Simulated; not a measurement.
# Sr2Tb: from a guess to a relaxed structure

Where does this trial cell of Sr2Tb go when cell and atoms are let free?

Method: DFT PBE, scalar-relativistic, plane waves, PAW; 4f electrons in the core of a trivalent norm-conserving potential.

## 1. The system as given

It takes space group Pn-3m (No. 224, cubic). The conventional cell has a = 5.562 Å, b = 5.562 Å, c = 5.562 Å, α = 90.00°, β = 90.00°, γ = 90.00°. Around Sr (site symmetry -3m) lie 2 Tb at 2.41 Å. Tb (site symmetry -43m) has 4 Sr at 2.41 Å in its first shell of neighbours.

Coordinates:

```
Sr Tb
1.0
     5.56195    0.00000    0.00000
     0.00000    5.56195    0.00000
     0.00000    0.00000    5.56195
Sr Tb
4 2
Direct
  0.25000 0.25000 0.25000
  0.25000 0.75000 0.75000
  0.75000 0.75000 0.25000
  0.75000 0.25000 0.75000
  0.00000 0.00000 0.00000
  0.50000 0.50000 0.50000
```

A structure generator made this guess: species swapped into a database cell of Au2S (Pn-3m, No. 224), with Tb on the S sites and Sr on the Au sites. Its size is a rough estimate.

## 2. Probe: one point on a coarse mesh

input.yaml reads:

```yaml
crystal:
  lattice:
    - [5.56194553, 0.0, 0.0]
    - [0.0, 5.56194553, 0.0]
    - [0.0, 0.0, 5.56194553]
  atoms:
    - { symbol: Sr, position: [0.25, 0.25, 0.25] }
    - { symbol: Sr, position: [0.25, 0.75, 0.75] }
    - { symbol: Sr, position: [0.75, 0.75, 0.25] }
    - { symbol: Sr, position: [0.75, 0.25, 0.75] }
    - { symbol: Tb, position: [0.0, 0.0, 0.0] }
    - { symbol: Tb, position: [0.5, 0.5, 0.5] }
basis:
  ecutwfc: 690
kpoints:
  mp_grid: { grid: [4, 4, 4] }
hamiltonian:
  xc: pbe
  pseudopotentials:
    kind: paw
    paw: { Tb: "pseudopotentials/pbe/nc/lanthanide_3plus/Tb.nc.paw" }
scf:
  occupations: { method: gaussian, width: 0.1 }
  lower_state_search: "off"
output:
  forces: true
  stress: true
  eigenvalues: true
```

Started as:

```
$ dft run input.yaml --threads 1 --pin off --max-ram 2560MiB --backend cpu --events-out ev --progress --plain --runs-dir out
```

The program printed, cut to the lines that bear on the results:

```text
[...]
SCF converged after 8 iterations
Free energy (F): -16482.759600 eV
[...]
E sigma→0 (E₀):  -16482.742985 eV
Entropy (-TS):   -0.033229 eV (-5.538 meV/atom)
Fermi energy:    10.304165 eV
[...]
--- Forces (eV/Å), atoms counted from 1 ---
  atom   1  Sr    -0.00000000     0.00000000    -0.00000000
  atom   2  Sr    -0.00000000     0.00000000     0.00000000
  atom   3  Sr    -0.00000000     0.00000000     0.00000000
  atom   4  Sr    -0.00000000    -0.00000000    -0.00000000
  atom   5  Tb     0.00000000     0.00000000    -0.00000000
  atom   6  Tb     0.00000000    -0.00000000     0.00000000
[...]
--- Stress (GPa, compression-positive) ---
       21.946934      -0.000000       0.000000
        0.000000      21.946934       0.000000
        0.000000       0.000000      21.946934
  P = ⅓ Tr σ = 21.9469 GPa (219.469 kbar)
--- Band table (eV; the first three rows and the last of 10) ---
[...]
```

It took 9.1 s on 1 thread of Intel Xeon at 2.70GHz, shared host; peak memory 0.48 GiB.

The probe gives pressure 21.9 GPa, largest force 0.00 eV/Å, gap on this mesh none (metal). A cheap, loose relaxation comes first.

## 3. Rough relaxation on the coarse mesh

input.yaml, as its differences from that of step 2:

```diff
@@ -28 +28,6 @@
   eigenvalues: true
+relax:
+  adjacent_minimum: "off"
+  f_tol: 0.04
+  max_steps: 70
+  cell: { stress_tol: 0.4 }
```

Started as:

```
$ dft run input.yaml --threads 1 --pin off --max-ram 2560MiB --backend cpu --events-out ev --progress --plain --runs-dir out
```

The program printed:

```text
Warning: RAYON_NUM_THREADS=1 ignored (pool sized by the plan → 1); use --threads N
Tb: read from a norm-conserving record beside PAW files; such a site has no one-centre terms, and under a hybrid no exact exchange with its core (scaled_semilocal), whatever hamiltonian.pseudopotentials.frozen_core_exchange says
Engine: dft, x86_64-unknown-linux-gnu
Pseudopotentials: kind: paw
Pseudopotential: Sr, paw, valence charge 10, recommended cutoff 420 eV (normal), Sr.paw
Pseudopotential: Tb, nc, valence charge 11, recommended cutoff 680.284656 eV (normal), <dir>
Functional definition: PBE
  parameter kappa = 0.804
  parameter beta = 0.06672455060314922
  exchange = pbe_x(kappa = kappa, mu = beta*pi^2/3)
  correlation = pbe_c(beta = beta)
Crystal: 6 atoms, lattice volume = 172.060 Å³
Basis set: ecut = 690 eV, 7075 PW (Γ), exchange–correlation on 96×96×96 points (8 copies of the dense FFT grid, shifted against one another)
Bands: 38, of which v1, the nominal top of the filled ones, is band 31 counted from 1 (30 counted from 0)
Symmetry: 48 space group operations
Space group: Pn-3m (ITA 224), of the structure as read, at distance tolerance 5.6e-5 Å
k-points: 10 of 64
Non-local potential: Sr, projectors of the file, l = 0: 3, l = 1: 2, l = 2: 2
Non-local potential: Tb, projectors of the file, l = 0: 2, l = 1: 2, l = 2: 2, l = 3: 1
PAW form: soft (Blöchl's): semilocal exchange-correlation on the pseudo side does not see the compensation charge
PAW one-centre angular grid: Sr, 110 points (default); XC on 64 Gauss nodes
Initial density: superposition of atomic densities (chi_scale 0.1, normalization cell)
Initial wavefunctions: pseudopotential atomic-orbital guess
Functional: x = pbe(κ = 0.804, μ = 0.2195149727645171), c = pbe(β = 0.06672455060314922)
SCF iter   1: F=—  HF=-16485.807041 eV  |F-HF|=—  |Δ(HF+E_count)|=         —  Δρ=5.22e-2  dr2=1.12e1  ethr=3.10e-3  ⟨swp⟩=9.4  Hψ=2071  notcnv=0
preconditioner: auto → Kerker (q_TF=auto, 2.301 Å⁻¹)  [metal: Δε(μ)=0.008 eV  Ē_g=2.506 eV  σ=0.100 eV  W_gap=0.04  n_scr=32 (ndim 8)  ℏωp=10.6 eV  f_vac=0.000  D(μ)=7.03/eV (n_scr^D=56)]
SCF iter   2: F=—  HF=-16483.546374 eV  |F-HF|=—  |Δ(HF+E_count)|=    2.26e0  Δρ=2.65e-2  dr2=2.90e0  ethr=3.10e-3  ⟨swp⟩=4.5  Hψ=773  notcnv=0  defer=18
SCF iter   3: F=—  HF=-16482.761019 eV  |F-HF|=—  |Δ(HF+E_count)|=   7.85e-1  Δρ=4.32e-3  dr2=6.30e-2  ethr=3.10e-3  ⟨swp⟩=4.8  Hψ=792  notcnv=0  defer=18
SCF iter   4: F=—  HF=-16482.758881 eV  |F-HF|=—  |Δ(HF+E_count)|=   2.14e-3  Δρ=1.42e-3  dr2=3.96e-3  ethr=1.02e-4  ⟨swp⟩=2.9  Hψ=787  notcnv=0  defer=18
SCF iter   5: F=—  HF=-16482.759267 eV  |F-HF|=—  |Δ(HF+E_count)|=   3.86e-4  Δρ=3.56e-4  dr2=2.21e-4  ethr=6.39e-6  ⟨swp⟩=2.4  Hψ=630  notcnv=0  defer=18
SCF iter   6: F=—  HF=-16482.759316 eV  |F-HF|=—  |Δ(HF+E_count)|=   4.87e-5  Δρ=6.71e-5  dr2=9.92e-6  ethr=3.56e-7  ⟨swp⟩=2.4  Hψ=604  notcnv=0  defer=18
SCF iter   7: F=—  HF=-16482.759600 eV  |F-HF|=—  |Δ(HF+E_count)|=   2.84e-4  Δρ=1.87e-5  dr2=1.04e-6  ethr=1.60e-8  ⟨swp⟩=2.1  Hψ=546  notcnv=0  defer=18
SCF iter   8: F=-16482.759600 eV  HF=-16482.759600 eV  |F-HF|=1.71e-8  |Δ(HF+E_count)|=   1.44e-7  Δρ=4.43e-6  dr2=3.56e-8  ethr=1.61e-10  ⟨swp⟩=14.2  Hψ=2616  notcnv=0
SCF 1 converged in 8 iterations: F = -16482.759600 eV  dr2 = 3.56e-8
relax step   1: F+E_penalty+E_count = -16482.75959953 eV  Δ(F+E_penalty+E_count) = +0.000e0 eV  max|allowed force component| = 3.975e-19 eV/Å  Δτ_max = 0.0000 Å  P = +21.947 GPa  Ω = 172.060 Å³  (8 SCF iters, dr2 threshold 1.00e-7 eV, accepted)
Crystal: 6 atoms, lattice volume = 198.471 Å³
Basis set: ecut = 690 eV, 8217 PW (Γ), exchange–correlation on 96×96×96 points (8 copies of the dense FFT grid, shifted against one another)
Initial density: handed on by an earlier stage of this run
Initial wavefunctions: those handed on with the density
iter 1 solved again at ethr=1.08e-3 eV; its pass at ethr=3.10e-3 eV (dr2=6.70e-1 eV) is discarded
SCF iter   1: F=—  HF=-16485.552130 eV  |F-HF|=—  |Δ(HF+E_count)|=         —  Δρ=1.14e-2  dr2=6.72e-1  ethr=1.08e-3  ⟨swp⟩=1.1  Hψ=2361  notcnv=0
preconditioner: auto → Resta (q_TF=auto, 2.247 Å⁻¹)  ε∞=20.4  [insulator: Δε(μ)=0.198 eV  Ē_g=2.242 eV  σ=0.100 eV  W_gap=0.67  n_scr=32 (ndim 8)  ℏωp=9.9 eV  f_vac=0.000  D(μ)=6.72/eV (n_scr^D=56)  ε∞_Penn≈20.4]
SCF iter   2: F=—  HF=-16485.414025 eV  |F-HF|=—  |Δ(HF+E_count)|=   1.38e-1  Δρ=6.00e-3  dr2=1.87e-1  ethr=1.08e-3  ⟨swp⟩=2.8  Hψ=483  notcnv=0
SCF iter   3: F=—  HF=-16485.370744 eV  |F-HF|=—  |Δ(HF+E_count)|=   4.33e-2  Δρ=1.09e-3  dr2=2.80e-3  ethr=3.01e-4  ⟨swp⟩=3.6  Hψ=725  notcnv=0  defer=1
SCF iter   4: F=—  HF=-16485.371154 eV  |F-HF|=—  |Δ(HF+E_count)|=   4.09e-4  Δρ=5.51e-4  dr2=1.45e-3  ethr=4.51e-6  ⟨swp⟩=3.2  Hψ=831  notcnv=0  defer=1
SCF iter   5: F=—  HF=-16485.370816 eV  |F-HF|=—  |Δ(HF+E_count)|=   3.38e-4  Δρ=9.14e-5  dr2=2.90e-5  ethr=2.33e-6  ⟨swp⟩=2.5  Hψ=561  notcnv=0  defer=1
SCF iter   6: F=—  HF=-16485.371109 eV  |F-HF|=—  |Δ(HF+E_count)|=   2.93e-4  Δρ=2.33e-5  dr2=1.49e-6  ethr=4.69e-8  ⟨swp⟩=2.6  Hψ=680  notcnv=0  defer=1
SCF iter   7: F=-16485.371109 eV  HF=-16485.371109 eV  |F-HF|=1.12e-8  |Δ(HF+E_count)|=   4.24e-7  Δρ=3.85e-6  dr2=6.00e-8  ethr=9.68e-10  ⟨swp⟩=10.5  Hψ=2039  notcnv=0
SCF 2 converged in 7 iterations: F = -16485.371109 eV  dr2 = 6.00e-8
relax step   2: F+E_penalty+E_count = -16485.37110937 eV  Δ(F+E_penalty+E_count) = -2.612e0 eV  max|allowed force component| = 2.939e-18 eV/Å  Δτ_max = 0.0000 Å  P = +11.022 GPa  Ω = 198.471 Å³  energy of the carried Pulay correction = -5.611e-4 eV  (7 SCF iters, dr2 threshold 6.00e-7 eV, accepted)
Crystal: 6 atoms, lattice volume = 227.454 Å³
Basis set: ecut = 690 eV, 9315 PW (Γ), exchange–correlation on 96×96×96 points (8 copies of the dense FFT grid, shifted against one another)
iter 1 solved again at ethr=8.53e-4 eV; its pass at ethr=3.10e-3 eV (dr2=5.29e-1 eV) is discarded
SCF iter   1: F=—  HF=-16486.910011 eV  |F-HF|=—  |Δ(HF+E_count)|=         —  Δρ=9.20e-3  dr2=5.32e-1  ethr=8.53e-4  ⟨swp⟩=1.0  Hψ=2333  notcnv=0
preconditioner: auto → Kerker (q_TF=auto, 2.197 Å⁻¹)  [metal: Δε(μ)=0.067 eV  Ē_g=1.928 eV  σ=0.100 eV  W_gap=0.36  n_scr=32 (ndim 8)  ℏωp=9.2 eV  f_vac=0.000  D(μ)=11.19/eV (n_scr^D=92)]
SCF iter   2: F=—  HF=-16486.812465 eV  |F-HF|=—  |Δ(HF+E_count)|=   9.75e-2  Δρ=5.05e-3  dr2=1.66e-1  ethr=8.53e-4  ⟨swp⟩=2.0  Hψ=407  notcnv=0
SCF iter   3: F=—  HF=-16486.777444 eV  |F-HF|=—  |Δ(HF+E_count)|=   3.50e-2  Δρ=9.32e-4  dr2=2.66e-3  ethr=2.68e-4  ⟨swp⟩=3.4  Hψ=603  notcnv=0
SCF iter   4: F=—  HF=-16486.778359 eV  |F-HF|=—  |Δ(HF+E_count)|=   9.16e-4  Δρ=4.84e-4  dr2=1.71e-3  ethr=4.29e-6  ⟨swp⟩=3.3  Hψ=876  notcnv=0
SCF iter   5: F=—  HF=-16486.778035 eV  |F-HF|=—  |Δ(HF+E_count)|=   3.24e-4  Δρ=1.43e-4  dr2=1.36e-4  ethr=2.76e-6  ⟨swp⟩=2.0  Hψ=439  notcnv=0
SCF iter   6: F=—  HF=-16486.778424 eV  |F-HF|=—  |Δ(HF+E_count)|=   3.89e-4  Δρ=2.49e-5  dr2=2.18e-6  ethr=2.20e-7  ⟨swp⟩=2.3  Hψ=480  notcnv=0
SCF iter   7: F=-16486.778425 eV  HF=-16486.778425 eV  |F-HF|=1.56e-8  |Δ(HF+E_count)|=   1.30e-6  Δρ=4.31e-6  dr2=9.06e-8  ethr=9.68e-10  ⟨swp⟩=10.7  Hψ=2192  notcnv=0
SCF 3 converged in 7 iterations: F = -16486.778425 eV  dr2 = 9.06e-8
relax step   3: F+E_penalty+E_count = -16486.77842538 eV  Δ(F+E_penalty+E_count) = -1.407e0 eV  max|allowed force component| = 1.272e-17 eV/Å  Δτ_max = 0.0000 Å  P = +5.341 GPa  Ω = 227.454 Å³  energy of the carried Pulay correction = -1.092e-3 eV  (7 SCF iters, dr2 threshold 6.00e-7 eV, accepted)
[... from here on, the SCF cycles and remarks between the steps are left out ...]
relax step   4: F+E_penalty+E_count = -16487.52832938 eV  Δ(F+E_penalty+E_count) = -7.499e-1 eV  max|allowed force component| = 8.866e-18 eV/Å  Δτ_max = 0.0000 Å  P = +2.365 GPa  Ω = 259.979 Å³  energy of the carried Pulay correction = -1.605e-3 eV  (7 SCF iters, dr2 threshold 6.00e-7 eV, accepted)
relax step   5: F+E_penalty+E_count = -16487.84751827 eV  Δ(F+E_penalty+E_count) = -3.192e-1 eV  max|allowed force component| = 6.758e-18 eV/Å  Δτ_max = 0.0000 Å  P = +0.738 GPa  Ω = 295.465 Å³  energy of the carried Pulay correction = -2.086e-3 eV  (7 SCF iters, dr2 threshold 6.00e-7 eV, accepted)
relax step   6: F+E_penalty+E_count = -16487.90289989 eV  Δ(F+E_penalty+E_count) = -5.538e-2 eV  max|allowed force component| = 1.927e-17 eV/Å  Δτ_max = 0.0000 Å  P = -0.110 GPa  Ω = 324.539 Å³  energy of the carried Pulay correction = -2.431e-3 eV  (7 SCF iters, dr2 threshold 6.00e-7 eV, accepted)
relax step   7: F+E_penalty+E_count = -16488.27597434 eV  Δ(F+E_penalty+E_count) = -3.731e-1 eV  max|allowed force component| = 1.947e-17 eV/Å  Δτ_max = 0.0000 Å  P = +0.992 GPa  Ω = 324.539 Å³  stress off target by 9.92e-1 GPa  SCF on the basis re-selected at this cell (its energy is not comparable with the rows above)  (6 SCF iters)
relax step   8: F+E_penalty+E_count = -16488.45700284 eV  Δ(F+E_penalty+E_count) = -1.810e-1 eV  max|allowed force component| = 1.918e-17 eV/Å  Δτ_max = 0.0000 Å  P = +0.494 GPa  Ω = 365.555 Å³  energy of the carried Pulay correction = -7.397e-4 eV  (7 SCF iters, dr2 threshold 6.00e-7 eV, accepted)
relax step   9: F+E_penalty+E_count = -16488.53948309 eV  Δ(F+E_penalty+E_count) = -8.248e-2 eV  max|allowed force component| = 1.137e-17 eV/Å  Δτ_max = 0.0000 Å  P = +0.187 GPa  Ω = 408.739 Å³  energy of the carried Pulay correction = -1.515e-3 eV  (7 SCF iters, dr2 threshold 6.00e-7 eV, accepted)
relax step  10: F+E_penalty+E_count = -16488.58071719 eV  Δ(F+E_penalty+E_count) = -4.123e-2 eV  max|allowed force component| = 1.002e-17 eV/Å  Δτ_max = 0.0000 Å  P = +0.238 GPa  Ω = 440.276 Å³  energy of the carried Pulay correction = -2.000e-3 eV  (9 SCF iters, accepted)
relax step  11: F+E_penalty+E_count = -16488.60151630 eV  Δ(F+E_penalty+E_count) = -2.080e-2 eV  max|allowed force component| = 1.147e-17 eV/Å  Δτ_max = 0.0000 Å  P = -0.179 GPa  Ω = 489.051 Å³  energy of the carried Pulay correction = -2.646e-3 eV  (9 SCF iters, accepted)
relax step  12: F+E_penalty+E_count = -16488.60939362 eV  Δ(F+E_penalty+E_count) = -7.877e-3 eV  max|allowed force component| = 1.022e-17 eV/Å  Δτ_max = 0.0000 Å  P = +0.068 GPa  Ω = 466.851 Å³  energy of the carried Pulay correction = -2.366e-3 eV  (8 SCF iters, accepted)
Basis set: ecut = 690 eV, 19309 PW (Γ), exchange–correlation on 144×144×144 points (8 copies of the dense FFT grid, shifted against one another)
iter 1 solved again at ethr=1.57e-6 eV; its pass at ethr=3.10e-3 eV (dr2=9.71e-4 eV) is discarded
SCF iter   1: F=—  HF=-16488.657950 eV  |F-HF|=—  |Δ(HF+E_count)|=         —  Δρ=5.82e-4  dr2=1.45e-4  ethr=1.57e-6  ⟨swp⟩=4.9  Hψ=3179  notcnv=0
preconditioner: auto → Kerker (q_TF=auto, 1.949 Å⁻¹)  [metal: Δε(μ)=0.020 eV  Ē_g=1.142 eV  σ=0.100 eV  W_gap=0.11  n_scr=56 (ndim 8)  ℏωp=6.4 eV  f_vac=0.000  D(μ)=36.67/eV (n_scr^D=436)]
SCF iter   2: F=—  HF=-16488.658189 eV  |F-HF|=—  |Δ(HF+E_count)|=   2.40e-4  Δρ=2.99e-4  dr2=3.57e-5  ethr=2.34e-7  ⟨swp⟩=2.3  Hψ=633  notcnv=0
SCF iter   3: F=—  HF=-16488.658287 eV  |F-HF|=—  |Δ(HF+E_count)|=   9.80e-5  Δρ=1.12e-5  dr2=2.35e-7  ethr=5.75e-8  ⟨swp⟩=2.0  Hψ=704  notcnv=0
SCF iter   4: F=—  HF=-16488.658580 eV  |F-HF|=—  |Δ(HF+E_count)|=   2.92e-4  Δρ=2.43e-6  dr2=2.35e-8  ethr=3.79e-10  ⟨swp⟩=3.5  Hψ=780  notcnv=0
SCF iter   5: F=-16488.658580 eV  HF=-16488.658580 eV  |F-HF|=7.28e-12  |Δ(HF+E_count)|=   7.84e-9  Δρ=4.30e-7  dr2=2.18e-9  ethr=6.19e-12  ⟨swp⟩=9.0  Hψ=2110  notcnv=0
SCF 13 converged in 5 iterations: F = -16488.658580 eV  dr2 = 2.18e-9
relax step  13: F+E_penalty+E_count = -16488.65857975 eV  Δ(F+E_penalty+E_count) = -4.919e-2 eV  max|allowed force component| = 1.156e-17 eV/Å  Δτ_max = 0.0000 Å  P = +0.230 GPa  Ω = 466.851 Å³  stress off target by 2.30e-1 GPa  SCF on the basis re-selected at this cell (its energy is not comparable with the rows above)  (5 SCF iters)
basis re-selected at this cell: Δ(F+E_penalty+E_count) = -4.919e-2 eV, ΔP = +0.162 GPa vs the last step (what re-selecting the basis moved, of the pressure what is left beyond the Pulay correction that the steps carried, after the strain that the cell walked since its last selection, with what the two solves' SCF thresholds leave and, on support functions, any second-order correction that the steps lacked; it is no measure of the basis error at this ecutwfc). The dense FFT grid was sized anew with the basis: this SCF ran on 72×72×72 points, the steps before it on 60×60×60, so part of this shift can come from that change (see relax.cell in the input reference). This SCF's stress stands 2.30e-1 GPa from its target on what of the cell is left free (relax.cell.stress_tol is 4.00e-1 GPa) and its largest allowed force component is 1.16e-17 eV/Å (relax.f_tol is 4.00e-2 eV/Å): within both
SCF converged after 5 iterations
Free energy (F): -16488.658580 eV
Harris-Foulkes:  -16488.658580 eV  (|F-HF|=7.28e-12)
Internal energy: -16488.475218 eV  (E = F + TS)
E sigma→0 (E₀):  -16488.566899 eV
Entropy (-TS):   -0.183362 eV (-30.560 meV/atom)
Fermi energy:    2.628791 eV
--- Per-component energies (eV) ---
  E_band       = -1063.777074
  E_kinetic    = 1522.476692
  E_local      = -5715.048242  (includes V_loc(G=0)·N_el)
  E_nonlocal   = 874.375470
  E_hartree    = 1718.870827
  E_xc         = -1263.407999
  E_vxc        = -1020.900786  (∫ρ·V_xc dr)
  E_paw        = -10778.798149  (= ΣΔE_a)
  E_vpaw       = -162.420581  (= ΣTr[D̂ρ^β])
  E_aug_tail   = -0.000001  (compensation charges beyond the density's cutoff)
  E_ewald      = -2846.943815
  E_smearing   = -0.183362  (= −TS)
  E_closure    = 0.000000  (closes the sum)
  Σ components = -16488.658580   (vs F -16488.658580, Δ=0.00e0)
--- Forces (eV/Å), atoms counted from 1 ---
  atom   1  Sr    -0.00000000     0.00000000    -0.00000000
  atom   2  Sr    -0.00000000    -0.00000000     0.00000000
  atom   3  Sr     0.00000000     0.00000000     0.00000000
  atom   4  Sr     0.00000000     0.00000000    -0.00000000
  atom   5  Tb     0.00000000     0.00000000     0.00000000
  atom   6  Tb    -0.00000000    -0.00000000    -0.00000000
  max |Σ_I F_I| component: 3.90e-29 eV/Å
--- Stress (GPa, compression-positive) ---
        0.229895       0.000000      -0.000000
        0.000000       0.229895       0.000000
       -0.000000       0.000000       0.229895
  P = ⅓ Tr σ = 0.2299 GPa (2.299 kbar)
--- Band table (eV; the first three rows and the last of 10) ---
  k-point 0: bands = ["-44.3014", "-44.3014", "-34.1479", "-34.1479", "-34.1479", "-34.1476", "-21.0305", "-21.0305", "-21.0305", "-21.0176", "-21.0176", "-21.0176", "-16.1546", "-16.1396", "-16.1396", "-16.1334", "-16.1334", "-16.1334", "-16.1317", "-16.1317", "-16.1317", "-16.1218", "-16.1218", "-16.1218", "-0.2732", "1.7952", "2.4814", "2.4814", "2.4814", "2.5088", "2.5088", "2.5088", "2.5410", "2.5410", "2.6000", "2.6000", "3.1831", "3.8306"]
  k-point 1: bands = ["-44.3014", "-44.3014", "-34.1479", "-34.1479", "-34.1478", "-34.1476", "-21.0304", "-21.0304", "-21.0286", "-21.0195", "-21.0176", "-21.0176", "-16.1500", "-16.1387", "-16.1383", "-16.1343", "-16.1331", "-16.1331", "-16.1331", "-16.1315", "-16.1315", "-16.1263", "-16.1222", "-16.1222", "-0.0938", "1.1932", "2.4572", "2.4842", "2.4842", "2.5509", "2.5780", "2.5780", "2.5921", "2.6409", "2.6456", "2.9974", "3.1053", "3.7358"]
  k-point 2: bands = ["-44.3014", "-44.3014", "-34.1479", "-34.1479", "-34.1477", "-34.1477", "-21.0304", "-21.0304", "-21.0241", "-21.0241", "-21.0177", "-21.0177", "-16.1393", "-16.1393", "-16.1365", "-16.1365", "-16.1346", "-16.1346", "-16.1329", "-16.1329", "-16.1313", "-16.1313", "-16.1226", "-16.1226", "0.4229", "0.4229", "2.4655", "2.4655", "2.5726", "2.5726", "2.6662", "2.6662", "2.6924", "2.6924", "2.8282", "2.8282", "3.3529", "3.3529"]
  k-point 9: bands = ["-44.3014", "-44.3014", "-34.1480", "-34.1480", "-34.1480", "-34.1474", "-21.0306", "-21.0306", "-21.0306", "-21.0175", "-21.0175", "-21.0175", "-16.1551", "-16.1383", "-16.1383", "-16.1383", "-16.1320", "-16.1320", "-16.1311", "-16.1311", "-16.1311", "-16.1224", "-16.1224", "-16.1224", "0.5705", "1.4472", "1.8756", "1.8756", "1.8756", "2.5265", "2.5265", "2.5265", "2.6741", "2.6741", "2.9750", "2.9750", "2.9750", "3.5744"]
--- Relaxed structure (11 steps of the walk, 11 accepted, 2 SCFs on fresh bases) ---
  F+E_penalty+E_count = -16488.65857975 eV   max|allowed force component| = 1.156e-17 eV/Å   (the final SCF, on the basis selected at the relaxed cell)
  cell:  # Å, volume = 466.8514 Å³
    - [7.757579346260876, 4.622231866529367e-33, 2.054325274013048e-33]
    - [1.078520768856852e-32, 7.757579346260875, 7.7037197775489426e-34]
    - [7.7037197775489075e-34, 7.7037197775489426e-34, 7.757579346260876]
  atoms:
    - { symbol: Sr, position: [0.25, 0.25000000000000006, 0.25] }
    - { symbol: Sr, position: [0.25, 0.7500000000000002, 0.7500000000000001] }
    - { symbol: Sr, position: [0.7500000000000001, 0.7500000000000002, 0.25] }
    - { symbol: Sr, position: [0.7500000000000001, 0.25000000000000006, 0.7500000000000001] }
    - { symbol: Tb, position: [-7.508668745167326e-34, 4.324484539311677e-34, -2.487676786852694e-34] }
    - { symbol: Tb, position: [0.5, 0.5000000000000001, 0.5] }
```

Run time: 3.9 min. Hardware: 1 thread of Intel Xeon at 2.70GHz, shared host; peak memory 0.91 GiB.

The steps of the relaxation:

```
step  energy from step 1 (eV/cell)  largest force component (eV/Å)  pressure (GPa)  volume (Å³)
   1                        0.0000                          0.0000           21.95       172.06
   2                       -2.6115                          0.0000           11.02       198.47
   3                       -4.0188                          0.0000            5.34       227.45
   4                       -4.7687                          0.0000            2.37       259.98
   5                       -5.0879                          0.0000            0.74       295.47
   6                       -5.1433                          0.0000           -0.11       324.54
   7                       -5.5164                          0.0000            0.99       324.54
   8                       -5.6974                          0.0000            0.49       365.56
   9                       -5.7799                          0.0000            0.19       408.74
  10                       -5.8211                          0.0000            0.24       440.28
  11                       -5.8419                          0.0000           -0.18       489.05
  12                       -5.8498                          0.0000            0.07       466.85
  13                       -5.8990                          0.0000            0.23       466.85
```

Step 1 is the start. Steps 7, 13 each repeat the geometry before them on a plane-wave basis chosen anew, so the energy can jump there without any move.

|  | before | after | change |
| --- | --- | --- | --- |
| a (Å) | 5.562 | 7.758 | +39.5 % |
| b (Å) | 5.562 | 7.758 | +39.5 % |
| c (Å) | 5.562 | 7.758 | +39.5 % |
| volume (Å³/atom) | 28.68 | 77.81 | +171.3 % |
| shortest distance (Å) | 2.408 | 3.359 | +39.5 % |
| space group (0.01 Å) | Pn-3m | Pn-3m | same |

The run keeps the 48 symmetry operations of the start, so it could not have lowered the symmetry.

(Continued in part 2 of 2.)
